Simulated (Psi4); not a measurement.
# BLYP/def2-TZVP run of ZnHBr (SMILES [ZnH][Br])

Aim: the energy change on altering one bond length of ZnHBr at BLYP/def2-TZVP, from 2 runs. 

Program for the calculation: Psi4 1.11.

10 further runs of the same task are left out: 7 that didn't finish, 3 set aside as unsound or not needed.

### 1 Starting point

ZnHBr: 3 atoms, total charge 0, spin state singlet. As SMILES, `[ZnH][Br]`. Geometry: relaxed at PBE0-D4/def2-TZVP.

Bond lengths: Zn1–Br2 2.242 Å, Zn1–H3 1.524 Å. Angles: Br2–Zn1–H3 180.0°.

### 2 Energy and gradient at BLYP/def2-TZVP

job.in reads:

```
memory 1600 MB

molecule system {
  0 1
  Zn    -0.193800    -0.111300    -0.118200
  Br     1.589400     0.729900     0.948500
  H     -1.406500    -0.683300    -0.843500
  symmetry c1
}

set {
  puream               true
  e_convergence        1e-09
  d_convergence        1e-08
  scf_type             pk
  dft_radial_points    99
  dft_spherical_points 590
}

result, w = gradient('blyp/def2-TZVP', return_wfn=True)
print_variables()
```

Started as:

```console
psi4 -i job.in -o job.out -n 1
```

job.out (excerpt; [...] marks lines left out):

```text
[...]
  Running in c1 symmetry.
[...]
  Nuclear repulsion =  263.194240811802160
[...]
  Multiplicity = 1
[...]
  Nalpha       = 33
  Nbeta        = 33
[...]
    Number of basis functions: 102
[...]
   @RKS iter   1: -4351.02714291532175   -7.54049e-01   4.53297e-02 ADIIS/DIIS
[...]
   @RKS iter  12: -4354.30830218871506   -1.63709e-11   7.94926e-09 DIIS
[...]
    Orbital Energies [Eh]
    ---------------------
    Doubly Occupied:
       1A   -481.127329     2A   -345.858594     3A    -61.822097
       4A    -55.746265     5A    -55.744443     6A    -55.744443
       7A    -41.715739     8A    -36.793246     9A    -36.793246
      10A    -36.791670    11A     -8.385803    12A     -6.263619
      13A     -6.258019    14A     -6.258019    15A     -4.654923
      16A     -3.091647    17A     -3.091647    18A     -3.088985
      19A     -2.471135    20A     -2.469479    21A     -2.469479
      22A     -2.465287    23A     -2.465287    24A     -0.688572
      25A     -0.470702    26A     -0.454339    27A     -0.454339
      28A     -0.453325    29A     -0.453325    30A     -0.332400
      31A     -0.287132    32A     -0.255458    33A     -0.255458
[...]
  @RKS Final Energy: -4354.30830218871506
   => Energetics <=
    Nuclear Repulsion Energy =            263.1942408118021604
    One-Electron Energy =               -6589.1575759970355648
    Two-Electron Energy =                2134.5265007688731203
    DFT Exchange-Correlation Energy =    -162.8714677723550608
    Empirical Dispersion Energy =           0.0000000000000000
    VV10 Nonlocal Energy =                  0.0000000000000000
    Total Energy =                      -4354.3083021887150608
[...]
 Multipole Moments:
 ------------------------------------------------------------------------------------
     Multipole            Electronic (a.u.)      Nuclear  (a.u.)        Total (a.u.)
 ------------------------------------------------------------------------------------
 L = 1.  Multiply by 2.5417464519 to convert [e a0] to [Debye]
 Dipole X            :         -0.0000941            0.0000684           -0.0000257
 Dipole Y            :         -0.0001388            0.0001010           -0.0000378
 Dipole Z            :          6.1005017           -6.6630711           -0.5625694
 Magnitude           :                                                    0.5625694
[...]
  -Total Gradient:
     Atom            X                  Y                   Z
    ------   -----------------  -----------------  -----------------
       1       -0.000001426822    -0.000002104401     0.006898977988
       2        0.000000588438     0.000000867876    -0.007549305841
       3        0.000000838008     0.000001235964     0.000639035440
[...]
```

Run time: 13 s. Hardware: 1 thread of Intel Xeon 6975P-C (Granite Rapids), shared host; peak memory 0.64 GiB.

### 3 The distorted shape at the same level

job.in reads:

```
memory 1.6 GB

molecule {
  0 1
  Zn     0.412515     0.174683     0.244429
  Br     2.195715     1.015883     1.311129
  H     -1.406500    -0.683300    -0.843500
  symmetry c1
  no_reorient
  no_com
}

set reference rks
set puream true
set e_convergence 1e-09
set d_convergence 1e-08
set scf_type pk
set dft_radial_points 99
set dft_spherical_points 590

E, wfn = gradient('blyp/def2-TZVP', return_wfn=True)
oeprop(wfn, 'WIBERG_LOWDIN_INDICES', 'DIPOLE', 'LOWDIN_CHARGES', title='BLYP')
print_variables()
```

Started as:

```console
psi4 -n 1 job.in job.out
```

job.out (excerpt; [...] marks lines left out):

```text
[...]
  Running in c1 symmetry.
[...]
  Nuclear repulsion =  258.895332281870196
[...]
  Multiplicity = 1
[...]
  Nalpha       = 33
  Nbeta        = 33
[...]
    Number of basis functions: 102
[...]
   @RKS iter   1: -4350.71432754800935   -6.10104e-01   4.57472e-02 ADIIS/DIIS
[...]
   @RKS iter  14: -4354.25176033231946    5.45697e-12   1.26369e-09 DIIS
[...]
  @RKS Final Energy: -4354.25176033231946
   => Energetics <=
    Nuclear Repulsion Energy =            258.8953322818701963
    One-Electron Energy =               -6579.9658310508184513
    Two-Electron Energy =                2129.6131019029944582
    DFT Exchange-Correlation Energy =    -162.7943634663665478
    Empirical Dispersion Energy =           0.0000000000000000
    VV10 Nonlocal Energy =                  0.0000000000000000
    Total Energy =                      -4354.2517603323194635
[...]
  -Total Gradient:
     Atom            X                  Y                   Z
    ------   -----------------  -----------------  -----------------
       1        0.046191984808     0.021787322617     0.027626369240
       2       -0.008402989781    -0.003963603121    -0.005025939051
       3       -0.037797317001    -0.017827646186    -0.022605409908
[...]
 Multipole Moments:
 ------------------------------------------------------------------------------------
     Multipole            Electronic (a.u.)      Nuclear  (a.u.)        Total (a.u.)
 ------------------------------------------------------------------------------------
 L = 1.  Multiply by 2.5417464519 to convert [e a0] to [Debye]
 Dipole X            :       -166.0336781          165.9538114           -0.0798668
 Dipole Y            :        -75.8404820           75.8027636           -0.0377184
 Dipole Z            :        -99.0295970           98.9817474           -0.0478496
 Magnitude           :                                                    0.1004538
[...]
```

It took 12 s on 1 thread of Intel Xeon 6975P-C (Granite Rapids), shared host; peak memory 0.77 GiB.

### 4 What came out

At BLYP/def2-TZVP:

| quantity | value |
| --- | --- |
| first shape: total energy | -4354.30830 Eh |
| first shape: dipole moment | 1.43 D |
| first shape: HOMO energy | -6.95 eV |
| first shape: LUMO energy | -1.43 eV |
| first shape: HOMO–LUMO gap | 5.52 eV |
| first shape: largest force on an atom | 0.388 eV/Å |
| distorted shape: total energy | -4354.25176 Eh |
| distorted shape: dipole moment | 0.26 D |
| distorted shape: HOMO energy | -6.78 eV |
| distorted shape: LUMO energy | -3.36 eV |
| distorted shape: HOMO–LUMO gap | 3.43 eV |
| distorted shape: largest force on an atom | 2.986 eV/Å |
| energy change with the Zn1–H3 bond stretched from 1.524 to 2.287 Å | 1.539 eV |

In words: One bond (distorted shape) is far stretched, which a spin-restricted single reference describes badly; a broken-symmetry solution may lie lower. With the Zn1–H3 bond stretched from 1.524 to 2.287 Å the energy rises by 1.54 eV (148 kJ/mol). The first shape isn't relaxed at this level, so the change isn't measured from a minimum. A restricted reference can't describe the breaking bond well at this length. The largest force (first shape) is 0.39 eV/Å: the shape isn't a stationary point for this species at this level.
